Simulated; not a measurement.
**InP: relaxing the atoms and single point**

Aim: for InP, 11 runs in a chain (relaxing the atoms and single point).

Program: an electronic-structure code. Level of theory: DFT PBEsol, scalar-relativistic, plane waves, PAW, and further levels as typed in the inputs. These are calculated values, not measurements.

**1. The structure to begin with**

The structure is hexagonal, space group P6_3mc (No. 186). The conventional cell has a = 4.130 Å, b = 4.130 Å, c = 6.668 Å, α = 90.00°, β = 90.00°, γ = 120.00°. Around In (site symmetry 3m) lie 4 P at 2.50 to 2.53 Å. P (site symmetry 3m) has 4 In at 2.50 to 2.53 Å as nearest neighbours.

Coordinates:

```
In P
1.0
     4.12975    0.00000    0.00000
    -2.06487    3.57647    0.00000
     0.00000    0.00000    6.66792
In P
2 2
Direct
  0.33333 0.66667 0.00000
  0.66667 0.33333 0.50000
  0.33333 0.66667 0.37500
  0.66667 0.33333 0.87500
```

**2. Relaxing the atoms: InP, no spin**

File input.yaml:

```yaml
crystal:
  lattice:
    - [4.1297488, 0.0, 0.0]
    - [-2.0648744, 3.576467372, 0.0]
    - [0.0, 0.0, 6.66792]
  atoms:
    - { symbol: In, position: [0.3333333333, 0.6666666667, 0.0] }
    - { symbol: In, position: [0.6666666667, 0.3333333333, 0.5] }
    - { symbol: P, position: [0.3333333333, 0.6666666667, 0.375] }
    - { symbol: P, position: [0.6666666667, 0.3333333333, 0.875] }
scf:
  occupations: { method: gaussian, width: 0.01 }
output:
  forces: true
  stress: true
  eigenvalues: true
  write_density: true
  write_potential: true
  elf: true
  volumetric_format: npy
hamiltonian:
  xc: pbesol
relax:
  f_tol: 0.005
  max_steps: 60
kpoints:
  mp_grid: { grid: [8, 8, 5] }
```

On the command line:

```
> dft run input.yaml --threads 8 --pin off --max-ram 16384MiB --backend cpu --events-out ev --progress --plain --runs-dir out
```

The program printed (excerpt; [...] marks lines left out):

```text
Warning: output.stress: scf.convergence.dr2_threshold = 2.5e-8 eV (the default of a walk held to its f_tol) is looser than the 4e-10 eV advised for a printed stress (1e-10 eV for each atom of the cell: 4). What an SCF threshold leaves in a stress goes as its square root, and in the free [...]
Warning: RAYON_NUM_THREADS=8 ignored (pool sized by the plan → 8); use --threads N
[...]
Pseudopotentials: kind: paw
Pseudopotential: In, paw, valence charge 13, recommended cutoff 420 eV (normal), In.paw
Pseudopotential: P, paw, valence charge 5, recommended cutoff 420 eV (normal), P.paw
Functional definition: PBEsol
[...]
Crystal: 4 atoms, lattice volume = 98.485 Å³
Basis set: ecut = 420 eV, 1907 PW (Γ), exchange–correlation on 60×60×90 points (8 copies of the dense FFT grid, shifted against one another)
Bands: 22, of which v1, the nominal top of the filled ones, is band 18 counted from 1 (17 counted from 0)
Symmetry: 12 space group operations
Space group: P63mc (ITA 186), of the structure as read, at distance tolerance 4.6e-5 Å
k-points: 30 of 320 (time reversal used)
[...]
SCF iter   1: F=—  HF=-12531.701519 eV  |F-HF|=—  |Δ(HF+E_count)|=         —  Δρ=5.52e-3  dr2=4.76e-2  ethr=1.77e-3  ⟨swp⟩=7.9  Hψ=3707  notcnv=0
[...]
relax step   1: F+E_penalty+E_count = -12531.68526392 eV  Δ(F+E_penalty+E_count) = +0.000e0 eV  max|allowed force component| = 1.496e-1 eV/Å  Δτ_max = 0.0000 Å  (6 SCF iters, dr2 threshold 6.25e-7 eV, accepted)
[...]
relax step   2: F+E_penalty+E_count = -12531.68779902 eV  Δ(F+E_penalty+E_count) = -2.535e-3 eV  max|allowed force component| = 4.371e-3 eV/Å  Δτ_max = 0.0083 Å  (4 SCF iters, dr2 threshold 1.40e-6 eV, accepted)
[...]
relax step   3: F+E_penalty+E_count = -12531.68779904 eV  Δ(F+E_penalty+E_count) = -1.131e-8 eV  max|allowed force component| = 4.387e-3 eV/Å  Δτ_max = 0.0000 Å  (3 SCF iters, accepted)
SCF converged after 3 iterations
Free energy (F): -12531.687799 eV
[...]
E sigma→0 (E₀):  -12531.687799 eV
Fermi energy:    7.618162 eV
[...]
--- Forces (eV/Å), atoms counted from 1 ---
  atom   1  In     0.00000000    -0.00000000    -0.00438463
  atom   2  In    -0.00000000     0.00000000    -0.00438463
  atom   3  P      0.00000000    -0.00000000     0.00438865
  atom   4  P      0.00000000     0.00000000     0.00438865
[...]
--- Stress (GPa, compression-positive) ---
        1.644910       0.000000       0.000000
        0.000000       1.644910      -0.000000
        0.000000      -0.000000       3.246674
  P = ⅓ Tr σ = 2.1788 GPa (21.788 kbar)
--- Band table (eV; the first three rows and the last of 30) ---
  k-point 0: bands = ["-7.1764", "-7.0316", "-7.0233", "-7.0233", "-6.9981", "-6.9981", "-6.8849", "-6.8849", "-6.8444", "-6.8444", "-4.5334", "-2.6372", "1.2964", "6.0661", "6.0661", "7.1754", "7.1903", "7.1903", "8.0460", "8.2453", "11.0224", "11.0224"]
[...]
--- Relaxed structure (3 steps of the walk, 3 accepted, 0 SCFs on fresh bases) ---
  F+E_penalty+E_count = -12531.68779904 eV   max|allowed force component| = 4.387e-3 eV/Å
  atoms:
    - { symbol: In, position: [0.33333333333333326, 0.6666666666666665, -0.0012466812041522308] }
    - { symbol: In, position: [0.6666666666666665, 0.33333333333333326, 0.4987533187958477] }
    - { symbol: P, position: [0.33333333333333326, 0.6666666666666665, 0.37624668120415217] }
    - { symbol: P, position: [0.6666666666666665, 0.33333333333333326, 0.8762466812041521] }
```

It took 5.1 s on 8 threads of Arm Neoverse N1, shared host; peak memory 0.46 GiB.

Relaxation path:

| step | E - E(step 1) (eV/cell) | largest force component (eV/Å) |
| --- | --- | --- |
| 1 | 0.0000 | 0.1496 |
| 2 | -0.0025 | 0.0044 |
| 3 | -0.0025 | 0.0044 |

Step 1 is the start.

**3. Single point: HSE06, mesh 6×6×4**

It takes the final geometry of step 2.

File input.yaml:

```yaml
crystal:
  lattice:
    - [4.1297488, 0.0, 0.0]
    - [-2.0648744, 3.576467372, 0.0]
    - [0.0, 0.0, 6.66792]
  atoms:
    - { symbol: In, position: [0.3333333333, 0.6666666667, -0.0012466812] }
    - { symbol: In, position: [0.6666666667, 0.3333333333, 0.4987533188] }
    - { symbol: P, position: [0.3333333333, 0.6666666667, 0.3762466812] }
    - { symbol: P, position: [0.6666666667, 0.3333333333, 0.8762466812] }
scf:
  occupations: { method: gaussian, width: 0.01 }
output:
  eigenvalues: true
hamiltonian:
  xc: hse06
kpoints:
  mp_grid: { grid: [6, 6, 4] }
```

On the command line:

```
> dft run input.yaml --threads 8 --pin off --max-ram 16384MiB --backend cpu --events-out ev --progress --plain --runs-dir out
```

The program printed (excerpt; [...] marks lines left out):

```text
Warning: RAYON_NUM_THREADS=8 ignored (pool sized by the plan → 8); use --threads N
[...]
[... 3 set-up lines as earlier in the session ...]
Functional definition: HSE06
[...]
Crystal: 4 atoms, lattice volume = 98.485 Å³
Basis set: ecut = 420 eV, 1907 PW (Γ)
Bands: 22, of which v1, the nominal top of the filled ones, is band 18 counted from 1 (17 counted from 0)
[... 2 set-up lines as earlier in the session ...]
k-points: 21 of 144 (time reversal used)
[...]
SCF iter   1: F=—  HF=-12707.868446 eV  |F-HF|=—  |Δ(HF+E_count)|=         —  Δρ=2.10e-3  dr2=8.43e-3  ethr=1.77e-3  ⟨swp⟩=10.4  Hψ=2362  notcnv=0
[...]
SCF 1 stopped early in 3 iterations: F = -12707.867432 eV  dr2 = 2.28e-5
[...]
Frozen-core exchange: fock
[...]
SCF 2 stopped early in 5 iterations: F = -12716.958446 eV  dr2 = 9.66e-6
hybrid outer 1: dexx = +1.249e-2 eV, tail = 3.91e-5 eV
[...]
Frozen-core exchange: fock
[...]
SCF iter   4: F=-12716.958202 eV  HF=-12716.958202 eV  |F-HF|=2.82e-9  |Δ(HF+E_count)|=   1.31e-6  Δρ=1.95e-6  dr2=4.40e-9  ethr=1.14e-10  ⟨swp⟩=4.1  Hψ=1185  notcnv=0  defer=5
[...]
hybrid outer 2: dexx = +5.482e-7 eV, tail = 1.35e-8 eV, Δε = 1.09e-3 eV (about 2.52e-5 eV left of the loop's levels)
hybrid SCF converged: 2 outer / 9 inner (+3 warm-up), last move |dexx| = 5.48e-7 eV, tail = 1.35e-8 eV
Stability not checked: this state was not tested for a lower state beside it, because the functional holds exact exchange (a hybrid, or Hartree-Fock), whose exchange loop this test does not read (fock_operator; see scf.lower_state_search)
Free energy (F): -12716.958197 eV
Frozen-core exchange: fock
[...]
E sigma→0 (E₀):  -12716.958197 eV
Fermi energy:    7.760371 eV
[...]
--- Band table (eV; the first three rows and the last of 21) ---
[... band rows left out ...]
[...]
```

Run time: 19 s. Hardware: 8 threads of Arm Neoverse N1, shared host; peak memory 2.7 GiB.

**4. Relaxing the atoms: PBEsol, mesh 8×8×5**

File input.yaml:

```yaml
crystal:
  lattice:
    - [4.1343116, 0.0, 0.0]
    - [-2.0671558, 3.5804188728, 0.0]
    - [0.0, 0.0, 6.70194]
  atoms:
    - { symbol: In, position: [0.3333333333, 0.6666666667, 0.0] }
    - { symbol: In, position: [0.6666666667, 0.3333333333, 0.5] }
    - { symbol: P, position: [0.3333333333, 0.6666666667, 0.375] }
    - { symbol: P, position: [0.6666666667, 0.3333333333, 0.875] }
scf:
  occupations: { method: gaussian, width: 0.01 }
output:
  forces: true
  stress: true
  eigenvalues: true
hamiltonian:
  xc: pbesol
relax:
  f_tol: 0.005
  max_steps: 60
kpoints:
  mp_grid: { grid: [8, 8, 5] }
```

On the command line:

```
> dft run input.yaml --threads 8 --pin off --max-ram 16384MiB --backend cpu --events-out ev --progress --plain --runs-dir out
```

The program printed (excerpt; [...] marks lines left out):

```text
Warning: output.stress: scf.convergence.dr2_threshold = 2.5e-8 eV (the default of a walk held to its f_tol) is looser than the 4e-10 eV advised for a printed stress (1e-10 eV for each atom of the cell: 4). What an SCF threshold leaves in a stress goes as its square root, and in the free [...]
Warning: RAYON_NUM_THREADS=8 ignored (pool sized by the plan → 8); use --threads N
[...]
[... 4 set-up lines as earlier in the session ...]
[...]
Crystal: 4 atoms, lattice volume = 99.206 Å³
Basis set: ecut = 420 eV, 1943 PW (Γ), exchange–correlation on 60×60×90 points (8 copies of the dense FFT grid, shifted against one another)
Bands: 22, of which v1, the nominal top of the filled ones, is band 18 counted from 1 (17 counted from 0)
[... 2 set-up lines as earlier in the session ...]
[...]
Free energy (F): -12531.698613 eV
[...]
E sigma→0 (E₀):  -12531.698613 eV
Fermi energy:    7.504604 eV
[...]
--- Forces (eV/Å), atoms counted from 1 ---
  atom   1  In    -0.00000000    -0.00000000    -0.00163957
  atom   2  In    -0.00000000     0.00000000    -0.00163957
  atom   3  P     -0.00000000    -0.00000000     0.00164930
  atom   4  P     -0.00000000     0.00000000     0.00164930
[...]
--- Stress (GPa, compression-positive) ---
        1.224920       0.000000       0.000000
       -0.000000       1.224920       0.000000
        0.000000       0.000000       2.426144
  P = ⅓ Tr σ = 1.6253 GPa (16.253 kbar)
--- Band table (eV; the first three rows and the last of 30) ---
[... band rows left out ...]
[...]
--- Relaxed structure (3 steps of the walk, 3 accepted, 0 SCFs on fresh bases) ---
  F+E_penalty+E_count = -12531.69861307 eV   max|allowed force component| = 1.644e-3 eV/Å
  atoms:
    - { symbol: In, position: [0.33333333333333326, 0.6666666666666665, -0.0008819541197702962] }
    - { symbol: In, position: [0.6666666666666665, 0.33333333333333326, 0.49911804588022973] }
    - { symbol: P, position: [0.33333333333333326, 0.6666666666666665, 0.37588195411977027] }
    - { symbol: P, position: [0.6666666666666665, 0.33333333333333326, 0.8758819541197702] }
```

Wall time 4.4 s (8 threads of Arm Neoverse N1, shared host); peak memory 0.46 GiB.

Step by step:

```
step  E - E(step 1) (eV/cell)  largest force component (eV/Å)
   1                   0.0000                          0.1019
   2                  -0.0012                          0.0016
   3                  -0.0012                          0.0016
```

Step 1 is the start.

**5. Single point: HSE06, mesh 6×6×4**

It takes the final geometry of step 4.

File input.yaml:

```yaml
crystal:
  lattice:
    - [4.1343116, 0.0, 0.0]
    - [-2.0671558, 3.5804188728, 0.0]
    - [0.0, 0.0, 6.70194]
  atoms:
    - { symbol: In, position: [0.3333333333, 0.6666666667, -0.0008819541] }
    - { symbol: In, position: [0.6666666667, 0.3333333333, 0.4991180459] }
    - { symbol: P, position: [0.3333333333, 0.6666666667, 0.3758819541] }
    - { symbol: P, position: [0.6666666667, 0.3333333333, 0.8758819541] }
scf:
  occupations: { method: gaussian, width: 0.01 }
output:
  eigenvalues: true
  write_density: true
  write_potential: true
  elf: true
  volumetric_format: npy
hamiltonian:
  xc: hse06
kpoints:
  mp_grid: { grid: [6, 6, 4] }
```

On the command line:

```
> dft run input.yaml --threads 8 --pin off --max-ram 16384MiB --backend cpu --events-out ev --progress --plain --runs-dir out
```

The program printed (excerpt; [...] marks lines left out):

```text
Warning: RAYON_NUM_THREADS=8 ignored (pool sized by the plan → 8); use --threads N
[...]
[... 4 set-up lines as earlier in the session ...]
[...]
Crystal: 4 atoms, lattice volume = 99.206 Å³
Basis set: ecut = 420 eV, 1943 PW (Γ)
Bands: 22, of which v1, the nominal top of the filled ones, is band 18 counted from 1 (17 counted from 0)
[... 2 set-up lines as earlier in the session ...]
k-points: 21 of 144 (time reversal used)
[...]
SCF iter   1: F=—  HF=-12707.892124 eV  |F-HF|=—  |Δ(HF+E_count)|=         —  Δρ=2.12e-3  dr2=8.72e-3  ethr=1.77e-3  ⟨swp⟩=10.4  Hψ=2351  notcnv=0
[...]
SCF 1 stopped early in 3 iterations: F = -12707.891093 eV  dr2 = 2.42e-5
[...]
Frozen-core exchange: fock
[...]
SCF 2 stopped early in 5 iterations: F = -12716.973955 eV  dr2 = 9.44e-6
hybrid outer 1: dexx = +1.259e-2 eV, tail = 3.54e-5 eV
[...]
Frozen-core exchange: fock
[...]
SCF iter   3: F=-12716.973709 eV  HF=-12716.973709 eV  |F-HF|=9.70e-9  |Δ(HF+E_count)|=   5.58e-8  Δρ=8.40e-6  dr2=4.53e-8  ethr=6.58e-10  ⟨swp⟩=2.6  Hψ=883  notcnv=0  defer=12
[...]
hybrid outer 2: dexx = +5.075e-7 eV, tail = 9.64e-8 eV, Δε = 1.02e-3 eV (about 8.84e-5 eV left of the loop's levels)
hybrid SCF converged: 2 outer / 8 inner (+3 warm-up), last move |dexx| = 5.08e-7 eV, tail = 9.64e-8 eV
Stability not checked: this state was not tested for a lower state beside it, because the functional holds exact exchange (a hybrid, or Hartree-Fock), whose exchange loop this test does not read (fock_operator; see scf.lower_state_search)
Free energy (F): -12716.973709 eV
Frozen-core exchange: fock
[...]
E sigma→0 (E₀):  -12716.973709 eV
Fermi energy:    7.644601 eV
[...]
--- Band table (eV; the first three rows and the last of 21) ---
[... band rows left out ...]
[...]
```

It took 19 s on 8 threads of Arm Neoverse N1, shared host; peak memory 2.7 GiB.

Density in a lattice plane of the grid's cell (edges 4.13 and 6.70 Å, at 0.333 of the third edge), which holds In and P.

Ten even steps from ' ' (0.03 e/Å³) to '@' (12.17 e/Å³):
```
                            
                            
                            
                            
                            
                            
                            
                ......      
              ..--**++::    
              ..++@@@@==..  
              ..--**++::    
                ..::..      
                            
                            
                            
                            
                            
                            
                            
                            
```
Columns run along the first of these edges and rows up along the second, over one cell in 14 and 20 even steps from the bottom left corner. Atoms in the plane (fractional): In at (0.67, 0.50), P at (0.67, 0.88).

ELF in the same plane.

Ten even steps from ' ' (0.00) to '@' (0.90):
```
++::::::--**@@@@##----%%@@%%
**--::::==##@@%%::    ++@@@@
**--..::==##%%##..    ==%%%%
++::....--**%%%%##****%%%%##
--..    ..==##%%@@@@@@@@%%**
..        ::++**########**==
..        ..::::::::::::::::
............::::::....::::::
::--------::::::      ..::::
--++****++--::::        ::::
++######**==::::      ..::::
**########++::::::::::::::--
**########**--::::::::::::==
++******++==--::........::--
--==++++==--....        ..::
..::----::..              ..
....::::....                
....::::....::::--------::::
::::::::::--++**##**####**==
--::::::::==%%%%%%%%%%%%%%##
```
Columns run along the first of these edges and rows up along the second, over one cell in 14 and 20 even steps from the bottom left corner. Atoms in the plane (fractional): In at (0.67, 0.50), P at (0.67, 0.88).

Both are smooth fields of the valence electrons: close to the nuclei they are not physical.

Maxima of ELF outside the ion cores: 0.91 in the shell around P, 0.7 Å from P; 0.90 on the P–In line, 0.9 Å from P.

**6. Relaxing the atoms: PBEsol, mesh 8×8×5**

File input.yaml:

```yaml
crystal:
  lattice:
    - [4.1388744, 0.0, 0.0]
    - [-2.0694372, 3.5843703735, 0.0]
    - [0.0, 0.0, 6.73596]
  atoms:
    - { symbol: In, position: [0.3333333333, 0.6666666667, 0.0] }
    - { symbol: In, position: [0.6666666667, 0.3333333333, 0.5] }
    - { symbol: P, position: [0.3333333333, 0.6666666667, 0.375] }
    - { symbol: P, position: [0.6666666667, 0.3333333333, 0.875] }
scf:
  occupations: { method: gaussian, width: 0.01 }
output:
  forces: true
  stress: true
  eigenvalues: true
hamiltonian:
  xc: pbesol
relax:
  f_tol: 0.005
  max_steps: 60
kpoints:
  mp_grid: { grid: [8, 8, 5] }
```

On the command line:

```
> dft run input.yaml --threads 8 --pin off --max-ram 16384MiB --backend cpu --events-out ev --progress --plain --runs-dir out
```

The program printed (excerpt; [...] marks lines left out):

```text
Warning: output.stress: scf.convergence.dr2_threshold = 2.5e-8 eV (the default of a walk held to its f_tol) is looser than the 4e-10 eV advised for a printed stress (1e-10 eV for each atom of the cell: 4). What an SCF threshold leaves in a stress goes as its square root, and in the free [...]
Warning: RAYON_NUM_THREADS=8 ignored (pool sized by the plan → 8); use --threads N
[...]
[... 4 set-up lines as earlier in the session ...]
[...]
Crystal: 4 atoms, lattice volume = 99.930 Å³
Basis set: ecut = 420 eV, 1943 PW (Γ), exchange–correlation on 60×60×96 points (8 copies of the dense FFT grid, shifted against one another)
Bands: 22, of which v1, the nominal top of the filled ones, is band 18 counted from 1 (17 counted from 0)
[... 2 set-up lines as earlier in the session ...]
[...]
Free energy (F): -12531.706389 eV
[...]
E sigma→0 (E₀):  -12531.706389 eV
Fermi energy:    7.392109 eV
[...]
--- Forces (eV/Å), atoms counted from 1 ---
  atom   1  In    -0.00000000    -0.00000000    -0.00016378
  atom   2  In     0.00000000     0.00000000    -0.00016378
  atom   3  P     -0.00000000    -0.00000000     0.00016933
  atom   4  P      0.00000000     0.00000000     0.00016933
[...]
--- Stress (GPa, compression-positive) ---
        0.820639       0.000000       0.000000
        0.000000       0.820639       0.000000
        0.000000       0.000000       1.632362
  P = ⅓ Tr σ = 1.0912 GPa (10.912 kbar)
--- Band table (eV; the first three rows and the last of 30) ---
[... band rows left out ...]
[...]
--- Relaxed structure (3 steps of the walk, 3 accepted, 0 SCFs on fresh bases) ---
  F+E_penalty+E_count = -12531.70638915 eV   max|allowed force component| = 1.666e-4 eV/Å
  atoms:
    - { symbol: In, position: [0.3333333333333333, 0.6666666666666666, -0.000525670944247296] }
    - { symbol: In, position: [0.6666666666666665, 0.3333333333333333, 0.4994743290557527] }
    - { symbol: P, position: [0.3333333333333333, 0.6666666666666666, 0.3755256709442473] }
    - { symbol: P, position: [0.6666666666666665, 0.3333333333333333, 0.8755256709442473] }
```

Run time: 4.5 s. Hardware: 8 threads of Arm Neoverse N1, shared host; peak memory 0.46 GiB.

The steps of the relaxation:

| step | energy from step 1 (eV/cell) | largest force component (eV/Å) |
| --- | --- | --- |
| 1 | 0.0000 | 0.0584 |
| 2 | -0.0004 | 0.0002 |
| 3 | -0.0004 | 0.0002 |

Step 1 is the start.

**7. Single point: HSE06, mesh 6×6×4**

It takes the final geometry of step 6.

File input.yaml:

```yaml
crystal:
  lattice:
    - [4.1388744, 0.0, 0.0]
    - [-2.0694372, 3.5843703735, 0.0]
    - [0.0, 0.0, 6.73596]
  atoms:
    - { symbol: In, position: [0.3333333333, 0.6666666667, -0.0005256709] }
    - { symbol: In, position: [0.6666666667, 0.3333333333, 0.4994743291] }
    - { symbol: P, position: [0.3333333333, 0.6666666667, 0.3755256709] }
    - { symbol: P, position: [0.6666666667, 0.3333333333, 0.8755256709] }
scf:
  occupations: { method: gaussian, width: 0.01 }
output:
  eigenvalues: true
hamiltonian:
  xc: hse06
kpoints:
  mp_grid: { grid: [6, 6, 4] }
```

On the command line:

```
> dft run input.yaml --threads 8 --pin off --max-ram 16384MiB --backend cpu --events-out ev --progress --plain --runs-dir out
```

The program printed (excerpt; [...] marks lines left out):

```text
Warning: RAYON_NUM_THREADS=8 ignored (pool sized by the plan → 8); use --threads N
[...]
[... 4 set-up lines as earlier in the session ...]
[...]
Crystal: 4 atoms, lattice volume = 99.930 Å³
Basis set: ecut = 420 eV, 1943 PW (Γ)
Bands: 22, of which v1, the nominal top of the filled ones, is band 18 counted from 1 (17 counted from 0)
[... 2 set-up lines as earlier in the session ...]
k-points: 21 of 144 (time reversal used)
[...]
SCF iter   1: F=—  HF=-12707.912588 eV  |F-HF|=—  |Δ(HF+E_count)|=         —  Δρ=2.12e-3  dr2=8.85e-3  ethr=1.77e-3  ⟨swp⟩=9.9  Hψ=2325  notcnv=0
[...]
SCF 1 stopped early in 3 iterations: F = -12707.911609 eV  dr2 = 2.50e-5
[...]
Frozen-core exchange: fock
[...]
SCF 2 stopped early in 5 iterations: F = -12716.986177 eV  dr2 = 9.85e-6
hybrid outer 1: dexx = +1.269e-2 eV, tail = 3.64e-5 eV
[...]
Frozen-core exchange: fock
[...]
SCF iter   3: F=-12716.985930 eV  HF=-12716.985930 eV  |F-HF|=3.54e-8  |Δ(HF+E_count)|=   4.52e-7  Δρ=8.29e-6  dr2=5.07e-8  ethr=3.86e-10  ⟨swp⟩=4.5  Hψ=1407  notcnv=0  defer=1
[...]
hybrid outer 2: dexx = +5.428e-7 eV, tail = 1.19e-7 eV, Δε = 1.16e-3 eV (about 1.12e-4 eV left of the loop's levels)
hybrid SCF converged: 2 outer / 8 inner (+3 warm-up), last move |dexx| = 5.43e-7 eV, tail = 1.19e-7 eV
Stability not checked: this state was not tested for a lower state beside it, because the functional holds exact exchange (a hybrid, or Hartree-Fock), whose exchange loop this test does not read (fock_operator; see scf.lower_state_search)
Free energy (F): -12716.985930 eV
Frozen-core exchange: fock
[...]
E sigma→0 (E₀):  -12716.985930 eV
Fermi energy:    7.529985 eV
[...]
--- Band table (eV; the first three rows and the last of 21) ---
[... band rows left out ...]
[...]
```

It took 20 s on 8 threads of Arm Neoverse N1, shared host; peak memory 2.8 GiB.

(Continued in part 2 of 2.)
